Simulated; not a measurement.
# BaMo: what a guessed cell relaxes into, part 3 of 3

Where does this trial cell of BaMo go when cell and atoms are let free?

DFT PBE, scalar-relativistic, plane waves, PAW.

## (4) Spin check on a coarse mesh

Input file input.yaml:

```yaml
crystal:
  lattice:
    - [4.2835155142, 0.0, 0.0]
    - [0.0, 4.2835155142, 0.0]
    - [0.0, 0.0, 2.9331411082]
  atoms:
    - { symbol: Ba, position: [0.0, 0.0, 0.0] }
    - { symbol: Mo, position: [0.5, 0.5, 0.0], spin: 1.0 }
basis:
  ecutwfc: 420
kpoints:
  mp_grid: { grid: [4, 4, 6] }
hamiltonian:
  xc: pbe
scf:
  occupations: { method: gaussian, width: 0.1 }
  lower_state_search: "off"
output:
  forces: true
  stress: true
  eigenvalues: true
  populations: true
magnetization:
  spin_polarized: true
```

Started as:

```bash
dft run input.yaml --threads 1 --pin off --max-ram 2560MiB --backend cpu --events-out ev --progress --plain --runs-dir out
```

What it wrote, cut to the lines that bear on the results:

```text
[...]
SCF converged after 17 iterations
Magnetization: 0.3491 μB (12.1745 up, 11.8255 down)
Absolute magnetization: 0.3494 μB (∫|ρ↑−ρ↓|, with the PAW one-centre terms)
Spin contamination: 0.0046 ħ² per cell (⟨S²⟩ above its minimum at these occupations)
Per-site moments (μB) at R_I (Å): [(0.018225561717983375, 1.2099207071325), (0.2412098814826347, 1.2099207071325)]
Free energy (F): -10901.751574 eV
[...]
  P = ⅓ Tr σ = 0.1701 GPa (1.701 kbar)
--- Band table (eV; the first three rows and the last of 48) ---
  k-point 0 ↑: bands = ["-47.9382", "-22.0431", "-22.0431", "-21.7939", "-15.2089", "-0.1954", "-0.1954", "2.5308", "9.0085", "9.8965", "10.7235", "10.9191", "14.1810", "14.1810", "14.5316", "17.6134", "18.1401"]
[...]
--- Löwdin populations: 2 sites ---
  site symbol       q [e]    m [muB]
     0     Ba      8.3337     0.0177
     1     Mo     14.7306     0.3143
  spilling = 0.038987 (of n_electrons = 24.000000)
```

It took 2.7 s on 1 thread of Intel Xeon 6975P-C (Granite Rapids), shared host; peak memory 0.39 GiB.

By site:

| atom | moment in the atom's sphere (μB) | Löwdin electrons |
| --- | --- | --- |
| Ba1 | 0.02 | 8.33 |
| Mo2 | 0.24 | 14.73 |

The Löwdin counts miss 0.94 of the 24 electrons, which the atomic orbitals do not span, so they are no charges.

The same cell is solved with trial moments on Mo. The largest site moment that stays is 0.24 μB and the cell's total 0.35 μB. The workflow keeps spin only above 0.25 μB on a site, so the next run goes without spin, although a moment survived, so a magnetic state may lie a little lower.

## (5) Relaxation on the finer mesh

The end of the coarse run is made exact in the group found at a tolerance of 0.06 Å and reduced to its primitive cell.

Input file input.yaml:

```yaml
crystal:
  lattice:
    - [4.2835155142, 0.0, 0.0]
    - [0.0, 4.2835155142, 0.0]
    - [0.0, 0.0, 2.9331411082]
  atoms:
    - { symbol: Ba, position: [0.0, 0.0, 0.0] }
    - { symbol: Mo, position: [0.5, 0.5, 0.0] }
basis:
  ecutwfc: 420
kpoints:
  mp_grid: { grid: [14, 14, 18] }
hamiltonian:
  xc: pbe
scf:
  occupations: { method: gaussian, width: 0.1 }
output:
  forces: true
  stress: true
  eigenvalues: true
  write_density: true
  write_potential: true
  elf: true
  volumetric_format: npy
relax:
  adjacent_minimum: "off"
  f_tol: 0.01
  max_steps: 80
  cell: { stress_tol: 0.05 }
```

Started as:

```bash
dft run input.yaml --threads 1 --pin off --max-ram 2560MiB --backend cpu --events-out ev --progress --plain --runs-dir out
```

What it wrote:

```text
Warning: RAYON_NUM_THREADS=1 ignored (pool sized by the plan → 1); use --threads N
[... 9 set-up lines as earlier in the session ...]
Crystal: 2 atoms, lattice volume = 53.819 Å³
Basis set: ecut = 420 eV, 1049 PW (Γ), exchange–correlation on 60×60×40 points (8 copies of the dense FFT grid, shifted against one another)
Bands: 16, of which v1, the nominal top of the filled ones, is band 12 counted from 1 (11 counted from 0)
[... 2 set-up lines as earlier in the session ...]
k-points: 360 of 3528
[... 8 set-up lines as earlier in the session ...]
SCF iter   1: F=—  HF=-10901.797255 eV  |F-HF|=—  |Δ(HF+E_count)|=         —  Δρ=1.17e-2  dr2=1.65e-1  ethr=1.77e-3  ⟨swp⟩=6.9  Hψ=35882  notcnv=0
preconditioner: auto → Kerker (q_TF=auto, 2.385 Å⁻¹)  [metal: Δε(μ)=0.007 eV  Ē_g=8.043 eV  σ=0.100 eV  W_gap=0.04  n_scr=10 (ndim 8)  ℏωp=18.9 eV  f_vac=0.000  D(μ)=3.42/eV (n_scr^D=38)]
SCF iter   2: F=—  HF=-10901.772630 eV  |F-HF|=—  |Δ(HF+E_count)|=   2.46e-2  Δρ=3.30e-3  dr2=3.91e-3  ethr=6.88e-4  ⟨swp⟩=2.0  Hψ=10071  notcnv=0  defer=2
SCF iter   3: F=—  HF=-10901.772212 eV  |F-HF|=—  |Δ(HF+E_count)|=   4.18e-4  Δρ=1.80e-3  dr2=1.69e-3  ethr=1.63e-5  ⟨swp⟩=2.4  Hψ=9753  notcnv=0  defer=2
SCF iter   4: F=—  HF=-10901.772001 eV  |F-HF|=—  |Δ(HF+E_count)|=   2.11e-4  Δρ=4.93e-4  dr2=1.76e-4  ethr=7.05e-6  ⟨swp⟩=2.0  Hψ=9293  notcnv=0  defer=2
SCF iter   5: F=—  HF=-10901.771989 eV  |F-HF|=—  |Δ(HF+E_count)|=   1.22e-5  Δρ=8.53e-5  dr2=4.33e-6  ethr=7.32e-7  ⟨swp⟩=2.2  Hψ=8788  notcnv=0  defer=2
SCF iter   6: F=—  HF=-10901.771964 eV  |F-HF|=—  |Δ(HF+E_count)|=   2.57e-5  Δρ=1.83e-5  dr2=1.65e-7  ethr=1.80e-8  ⟨swp⟩=2.6  Hψ=9931  notcnv=0  defer=2
SCF iter   7: F=-10901.771964 eV  HF=-10901.771964 eV  |F-HF|=4.06e-9  |Δ(HF+E_count)|=   3.66e-8  Δρ=4.62e-6  dr2=1.21e-8  ethr=4.17e-10  ⟨swp⟩=10.4  Hψ=42978  notcnv=0
SCF 1 converged in 7 iterations: F = -10901.771964 eV  dr2 = 1.21e-8
relax step   1: F+E_penalty+E_count = -10901.77196356 eV  Δ(F+E_penalty+E_count) = +0.000e0 eV  max|allowed force component| = 2.019e-28 eV/Å  Δτ_max = 0.0000 Å  P = -0.198 GPa  Ω = 53.819 Å³  (7 SCF iters, dr2 threshold 1.00e-7 eV, accepted)
Crystal: 2 atoms, lattice volume = 53.483 Å³
Basis set: ecut = 420 eV, 1033 PW (Γ), exchange–correlation on 60×60×40 points (8 copies of the dense FFT grid, shifted against one another)
[... 2 set-up lines as earlier in the session ...]
iter 1 solved again at ethr=1.70e-6 eV; its pass at ethr=3.10e-3 eV (dr2=4.08e-4 eV) is discarded
SCF iter   1: F=—  HF=-10901.772902 eV  |F-HF|=—  |Δ(HF+E_count)|=         —  Δρ=7.48e-4  dr2=4.26e-4  ethr=1.70e-6  ⟨swp⟩=2.8  Hψ=42006  notcnv=0
preconditioner: auto → Kerker (q_TF=auto, 2.387 Å⁻¹)  [metal: Δε(μ)=0.004 eV  Ē_g=8.001 eV  σ=0.100 eV  W_gap=0.02  n_scr=10 (ndim 8)  ℏωp=19.0 eV  f_vac=0.000  D(μ)=3.61/eV (n_scr^D=38)]
SCF iter   2: F=—  HF=-10901.772822 eV  |F-HF|=—  |Δ(HF+E_count)|=   8.06e-5  Δρ=4.19e-4  dr2=1.47e-4  ethr=1.70e-6  ⟨swp⟩=1.0  Hψ=5760  notcnv=0
SCF iter   3: F=—  HF=-10901.772755 eV  |F-HF|=—  |Δ(HF+E_count)|=   6.71e-5  Δρ=1.36e-4  dr2=1.96e-5  ethr=6.14e-7  ⟨swp⟩=2.6  Hψ=9155  notcnv=0
SCF iter   4: F=—  HF=-10901.772752 eV  |F-HF|=—  |Δ(HF+E_count)|=   2.92e-6  Δρ=5.81e-5  dr2=2.31e-6  ethr=8.18e-8  ⟨swp⟩=2.3  Hψ=8330  notcnv=0
SCF iter   5: F=-10901.772752 eV  HF=-10901.772751 eV  |F-HF|=2.71e-8  |Δ(HF+E_count)|=   1.77e-7  Δρ=1.79e-5  dr2=1.50e-7  ethr=8.33e-10  ⟨swp⟩=8.3  Hψ=41543  notcnv=0
SCF 2 converged in 5 iterations: F = -10901.772752 eV  dr2 = 1.50e-7
relax step   2: F+E_penalty+E_count = -10901.77275151 eV  Δ(F+E_penalty+E_count) = -7.879e-4 eV  max|allowed force component| = 3.944e-30 eV/Å  Δτ_max = 0.0000 Å  P = -0.052 GPa  Ω = 53.483 Å³  energy of the carried Pulay correction = +1.890e-5 eV  (5 SCF iters, dr2 threshold 2.00e-7 eV, accepted)
Crystal: 2 atoms, lattice volume = 53.458 Å³
iter 1 solved again at ethr=5.34e-7 eV; its pass at ethr=3.10e-3 eV (dr2=1.28e-4 eV) is discarded
SCF iter   1: F=—  HF=-10901.772889 eV  |F-HF|=—  |Δ(HF+E_count)|=         —  Δρ=3.38e-4  dr2=1.47e-4  ethr=5.34e-7  ⟨swp⟩=2.1  Hψ=38058  notcnv=0
preconditioner: auto → Kerker (q_TF=auto, 2.387 Å⁻¹)  [metal: Δε(μ)=0.002 eV  Ē_g=8.008 eV  σ=0.100 eV  W_gap=0.01  n_scr=10 (ndim 8)  ℏωp=19.0 eV  f_vac=0.000  D(μ)=3.58/eV (n_scr^D=38)]
SCF iter   2: F=—  HF=-10901.772839 eV  |F-HF|=—  |Δ(HF+E_count)|=   5.09e-5  Δρ=1.34e-4  dr2=1.33e-5  ethr=5.34e-7  ⟨swp⟩=2.0  Hψ=7791  notcnv=0
SCF iter   3: F=—  HF=-10901.772835 eV  |F-HF|=—  |Δ(HF+E_count)|=   3.12e-6  Δρ=7.52e-5  dr2=6.09e-6  ethr=5.56e-8  ⟨swp⟩=2.1  Hψ=8649  notcnv=0
SCF iter   4: F=-10901.772834 eV  HF=-10901.772834 eV  |F-HF|=1.23e-8  |Δ(HF+E_count)|=   1.78e-6  Δρ=1.51e-5  dr2=1.19e-7  ethr=8.33e-10  ⟨swp⟩=9.2  Hψ=47209  notcnv=0
SCF 3 converged in 4 iterations: F = -10901.772834 eV  dr2 = 1.19e-7
relax step   3: F+E_penalty+E_count = -10901.77283370 eV  Δ(F+E_penalty+E_count) = -8.219e-5 eV  max|allowed force component| = 1.578e-30 eV/Å  Δτ_max = 0.0000 Å  P = +0.005 GPa  Ω = 53.458 Å³  energy of the carried Pulay correction = +2.214e-5 eV  (4 SCF iters, dr2 threshold 2.00e-7 eV, accepted)
[... 1 set-up line as earlier in the session ...]
iter 1 solved again at ethr=5.49e-8 eV; its pass at ethr=3.10e-3 eV (dr2=1.32e-5 eV) is discarded
SCF iter   1: F=—  HF=-10901.772840 eV  |F-HF|=—  |Δ(HF+E_count)|=         —  Δρ=1.65e-5  dr2=1.21e-7  ethr=5.49e-8  ⟨swp⟩=3.7  Hψ=53691  notcnv=0
preconditioner: auto → Kerker (q_TF=auto, 2.387 Å⁻¹)  [metal: Δε(μ)=0.003 eV  Ē_g=8.007 eV  σ=0.100 eV  W_gap=0.01  n_scr=10 (ndim 8)  ℏωp=19.0 eV  f_vac=0.000  D(μ)=3.59/eV (n_scr^D=38)]
SCF iter   2: F=—  HF=-10901.772812 eV  |F-HF|=—  |Δ(HF+E_count)|=   2.83e-5  Δρ=1.06e-5  dr2=5.84e-8  ethr=5.03e-10  ⟨swp⟩=2.1  Hψ=9896  notcnv=0
SCF iter   3: F=—  HF=-10901.772812 eV  |F-HF|=—  |Δ(HF+E_count)|=   8.50e-9  Δρ=5.33e-6  dr2=1.84e-8  ethr=2.43e-10  ⟨swp⟩=1.1  Hψ=5805  notcnv=0
SCF iter   4: F=—  HF=-10901.772812 eV  |F-HF|=—  |Δ(HF+E_count)|=  6.77e-10  Δρ=1.16e-6  dr2=4.69e-10  ethr=7.66e-11  ⟨swp⟩=2.5  Hψ=9294  notcnv=0
SCF iter   5: F=—  HF=-10901.772812 eV  |F-HF|=—  |Δ(HF+E_count)|=  3.13e-10  Δρ=3.36e-7  dr2=3.70e-11  ethr=1.95e-12  ⟨swp⟩=2.2  Hψ=9442  notcnv=0
SCF iter   6: F=-10901.772812 eV  HF=-10901.772812 eV  |F-HF|=5.46e-12  |Δ(HF+E_count)|=  2.36e-11  Δρ=9.15e-8  dr2=3.89e-12  ethr=1.00e-12  ⟨swp⟩=6.2  Hψ=26592  notcnv=0
SCF 4 converged in 6 iterations: F = -10901.772812 eV  dr2 = 3.89e-12
relax step   4: F+E_penalty+E_count = -10901.77281195 eV  Δ(F+E_penalty+E_count) = +2.175e-5 eV  max|allowed force component| = 1.124e-29 eV/Å  Δτ_max = 0.0000 Å  P = +0.006 GPa  Ω = 53.458 Å³  stress off target by 1.02e-2 GPa  SCF on the basis re-selected at this cell (its energy is not comparable with the rows above)  (6 SCF iters)
basis re-selected at this cell: Δ(F+E_penalty+E_count) = +2.175e-5 eV, ΔP = +0.000 GPa vs the last step (what re-selecting the basis moved, of the pressure what is left beyond the Pulay correction that the steps carried, after the strain that the cell walked since its last selection, with what the two solves' SCF thresholds leave and, on support functions, any second-order correction that the steps lacked; it is no measure of the basis error at this ecutwfc). This SCF's stress stands 1.02e-2 GPa from its target on what of the cell is left free (relax.cell.stress_tol is 5.00e-2 GPa) and its largest allowed force component is 1.12e-29 eV/Å (relax.f_tol is 1.00e-2 eV/Å): within both
SCF converged after 6 iterations
Free energy (F): -10901.772812 eV
Harris-Foulkes:  -10901.772812 eV  (|F-HF|=5.46e-12)
Internal energy: -10901.754869 eV  (E = F + TS)
E sigma→0 (E₀):  -10901.763841 eV
Entropy (-TS):   -0.017943 eV (-8.971 meV/atom)
Fermi energy:    12.821901 eV
--- Per-component energies (eV) ---
  E_band       = -161.961906
  E_kinetic    = 611.967106
  E_local      = -1454.638325  (includes V_loc(G=0)·N_el)
  E_nonlocal   = 204.908369
  E_hartree    = 510.350624
  E_xc         = -350.442794
  E_vxc        = -363.506719  (∫ρ·V_xc dr)
  E_paw        = -8428.694741  (= ΣΔE_a)
  E_vpaw       = -181.393582  (= ΣTr[D̂ρ^β])
  E_aug_tail   = 0.000041  (compensation charges beyond the density's cutoff)
  E_ewald      = -1995.205149
  E_smearing   = -0.017943  (= −TS)
  E_closure    = 0.000000  (closes the sum)
  Σ components = -10901.772812   (vs F -10901.772812, Δ=0.00e0)
--- Forces (eV/Å), atoms counted from 1 ---
  atom   1  Ba     0.00000000     0.00000000     0.00000000
  atom   2  Mo     0.00000000     0.00000000     0.00000000
  max |Σ_I F_I| component: 2.80e-29 eV/Å
--- Stress (GPa, compression-positive) ---
        0.003298       0.000000       0.000000
        0.000000       0.003298       0.000000
        0.000000       0.000000       0.010194
  P = ⅓ Tr σ = 0.0056 GPa (0.056 kbar)
--- Band table (eV; the first three rows and the last of 360) ---
  k-point 0: bands = ["-47.6824", "-21.8076", "-21.8076", "-21.4908", "-15.1266", "-0.1126", "-0.1126", "2.5866", "9.2065", "10.0006", "10.9920", "11.1122", "14.4157", "14.4157", "14.6420", "17.8203"]
  k-point 1: bands = ["-47.6810", "-21.8061", "-21.8061", "-21.5053", "-15.0997", "-0.0894", "-0.0894", "2.3589", "9.2875", "10.0327", "11.0694", "11.1321", "14.2570", "14.2570", "14.9401", "17.8250"]
  k-point 2: bands = ["-47.6770", "-21.8018", "-21.8018", "-21.5469", "-15.0210", "-0.0216", "-0.0216", "1.7534", "9.5126", "10.1275", "11.1899", "11.2931", "13.8503", "13.8503", "15.7677", "17.8379"]
  k-point 359: bands = ["-47.6359", "-21.9550", "-21.7661", "-21.7661", "-14.0274", "-2.5368", "0.4586", "0.4586", "9.9605", "9.9605", "12.5139", "12.6536", "13.5837", "15.7390", "15.8405", "15.8405"]
--- Relaxed structure (3 steps of the walk, 3 accepted, 1 SCFs on fresh bases) ---
  F+E_penalty+E_count = -10901.77281195 eV   max|allowed force component| = 1.124e-29 eV/Å   (the final SCF, on the basis selected at the relaxed cell)
  cell:  # Å, volume = 53.4582 Å³
    - [4.265082675336341, -2.458190130115187e-34, 0.0]
    - [-2.458190130115187e-34, 4.265082675336341, 0.0]
    - [0.0, 0.0, 2.938728095206749]
  atoms:
    - { symbol: Ba, position: [2.2469739429274527e-34, -4.4939478858549053e-35, 0.0] }
    - { symbol: Mo, position: [0.5, 0.5, 0.0] }
```

Run time: 57 s. Hardware: 1 thread of Intel Xeon 6975P-C (Granite Rapids), shared host; peak memory 0.61 GiB.

The steps of the relaxation:

```csv
step,E - E(step 1) (eV/cell),largest force component (eV/Å),pressure (GPa),volume (Å³)
1,0.0000,0.0000,-0.20,53.82
2,-0.0008,0.0000,-0.05,53.48
3,-0.0009,0.0000,0.01,53.46
4,-0.0008,0.0000,0.01,53.46
```

Step 1 is the start. Step 4 repeats the geometry before it on a plane-wave basis chosen anew for that cell, so its energy need not be comparable with the rows above.

|  | before | after | change |
| --- | --- | --- | --- |
| a (Å) | 4.284 | 4.265 | -0.4 % |
| b (Å) | 4.284 | 4.265 | -0.4 % |
| c (Å) | 2.933 | 2.939 | +0.2 % |
| volume (Å³/atom) | 26.91 | 26.73 | -0.7 % |
| shortest distance (Å) | 2.933 | 2.939 | +0.2 % |
| space group (0.01 Å) | P4/mmm | P4/mmm | same |

The run keeps the 16 symmetry operations of the start, so it could not have lowered the symmetry.

Density in a lattice plane of the grid's cell (edges 4.27 and 4.27 Å, at 0.000 of the third edge), which holds Ba and Mo.

Values in e/Å³, 12 rows by 12 columns:
```
0.78 1.18 1.21 0.55 0.19 0.12 0.11 0.12 0.19 0.55 1.21 1.18
1.27 1.21 0.81 0.37 0.20 0.17 0.18 0.17 0.20 0.37 0.81 1.21
0.64 0.55 0.37 0.26 0.29 0.43 0.54 0.43 0.29 0.26 0.37 0.55
0.20 0.19 0.20 0.29 0.71 1.87 2.70 1.87 0.71 0.29 0.20 0.19
0.10 0.12 0.17 0.43 1.87 4.95 6.17 4.95 1.87 0.43 0.17 0.12
0.09 0.11 0.18 0.54 2.70 6.17 6.36 6.17 2.70 0.54 0.18 0.11
0.10 0.12 0.17 0.43 1.87 4.95 6.17 4.95 1.87 0.43 0.17 0.12
0.20 0.19 0.20 0.29 0.71 1.87 2.70 1.87 0.71 0.29 0.20 0.19
0.64 0.55 0.37 0.26 0.29 0.43 0.54 0.43 0.29 0.26 0.37 0.55
1.27 1.21 0.81 0.37 0.20 0.17 0.18 0.17 0.20 0.37 0.81 1.21
0.78 1.18 1.21 0.55 0.19 0.12 0.11 0.12 0.19 0.55 1.21 1.18
0.22 0.78 1.27 0.64 0.20 0.10 0.09 0.10 0.20 0.64 1.27 0.78
```
Columns run along the first of these edges and rows up along the second, over one cell in 12 and 12 even steps from the bottom left corner. Atoms in the plane (fractional): Ba at (0.00, 1.00), Mo at (0.50, 0.50).

ELF in the same plane.

Values, 12 rows by 12 columns:
```
0.13 0.49 0.82 0.63 0.23 0.19 0.26 0.19 0.23 0.63 0.82 0.49
0.76 0.82 0.77 0.44 0.21 0.22 0.24 0.22 0.21 0.44 0.77 0.82
0.68 0.63 0.44 0.25 0.21 0.27 0.31 0.27 0.21 0.25 0.44 0.63
0.24 0.23 0.21 0.21 0.35 0.59 0.67 0.59 0.35 0.21 0.21 0.23
0.16 0.19 0.22 0.27 0.59 0.73 0.64 0.73 0.59 0.27 0.22 0.19
0.23 0.26 0.24 0.31 0.67 0.64 0.26 0.64 0.67 0.31 0.24 0.26
0.16 0.19 0.22 0.27 0.59 0.73 0.64 0.73 0.59 0.27 0.22 0.19
0.24 0.23 0.21 0.21 0.35 0.59 0.67 0.59 0.35 0.21 0.21 0.23
0.68 0.63 0.44 0.25 0.21 0.27 0.31 0.27 0.21 0.25 0.44 0.63
0.76 0.82 0.77 0.44 0.21 0.22 0.24 0.22 0.21 0.44 0.77 0.82
0.13 0.49 0.82 0.63 0.23 0.19 0.26 0.19 0.23 0.63 0.82 0.49
0.03 0.13 0.76 0.68 0.24 0.16 0.23 0.16 0.24 0.68 0.76 0.13
```
Columns run along the first of these edges and rows up along the second, over one cell in 12 and 12 even steps from the bottom left corner. Atoms in the plane (fractional): Ba at (0.00, 1.00), Mo at (0.50, 0.50).

Both are smooth fields of the valence electrons: close to the nuclei they are not physical.

Outside the cores ELF peaks at 0.48 between the atoms, 1.8 Å from Mo.

## (6) Variant: xc_grid 2, mp_grid.shift [0.5, 0.5, 0.5]

input.yaml: that of step 5 with these lines changed.

```diff
@@ -10,4 +10,5 @@
   ecutwfc: 420
+  xc_grid: 2
 kpoints:
-  mp_grid: { grid: [14, 14, 18] }
+  mp_grid: { grid: [14, 14, 18], shift: [0.5, 0.5, 0.5] }
 hamiltonian:
@@ -18,8 +19,4 @@
   forces: true
+  eigenvalues: true
   stress: true
-  eigenvalues: true
-  write_density: true
-  write_potential: true
-  elf: true
-  volumetric_format: npy
 relax:
```

Started as:

```bash
dft run input.yaml --threads 1 --pin off --max-ram 2560MiB --backend cpu --events-out ev --progress --plain --runs-dir out
```

What it wrote, cut to the lines that bear on the results:

```text
Warning: RAYON_NUM_THREADS=1 ignored (pool sized by the plan → 1); use --threads N
[...]
[... 4 set-up lines as earlier in the session ...]
[...]
Crystal: 2 atoms, lattice volume = 53.819 Å³
[...]
--- Relaxed structure (3 steps of the walk, 3 accepted, 1 SCFs on fresh bases) ---
  F+E_penalty+E_count = -10901.77361388 eV   max|allowed force component| = 3.155e-30 eV/Å   (the final SCF, on the basis selected at the relaxed cell)
  cell:  # Å, volume = 53.5191 Å³
    - [4.269580702578425, 6.828305916986632e-36, 0.0]
    - [0.0, 4.269580702578425, 0.0]
    - [0.0, 0.0, 2.9358823052743155]
  atoms:
    - { symbol: Ba, position: [2.0215081647753772e-34, 2.2480716341550676e-35, 0.0] }
    - { symbol: Mo, position: [0.5, 0.5, 0.0] }
```

Run time: 41 s. Hardware: 1 thread of Intel Xeon 6975P-C (Granite Rapids), shared host; peak memory 0.56 GiB.

| run | ending | energy change | pressure (GPa) | gap (eV) | force (eV/Å) | cycles | time |
| --- | --- | --- | --- | --- | --- | --- | --- |
| step 5 | converged | 0 | 0.0 | 0.00 | 0.00 | - | 57 s |
| variant | converged | -0.4 meV/atom | 0.0 | 0.00 | 0.00 | - | 41 s |

Changing the k-point mesh moves the energy by -0.4 meV/atom, and the final volume goes from 53.46 to 53.52 Å³. The energy is not variational in the mesh, so the sign tells nothing.

## (7) Outcome

What follows sums up all 3 parts. Changes of volume or cell count from the first structure of part 1.

```
                              quantity                                                                      value
symmetry at the end (tolerance 0.05 Å)                                               space group P4/mmm (No. 123)
                     conventional cell  a = 4.265 Å, b = 4.265 Å, c = 2.939 Å, α = 90.00°, β = 90.00°, γ = 90.00°
                                volume                                                              26.73 Å³/atom
              energy over the elements                                                              +1.90 eV/atom
                       gap on the mesh                                                               none (metal)
```

In words: The space group P4/mmm (No. 123) is kept, and the volume per atom shrinks by 0.6 % from the first guess. The formation energy is positive, so the separate elements lie lower. No finished test with a distortion of lower symmetry is shown, so the end may be a saddle point. Other magnetic orders were not searched.
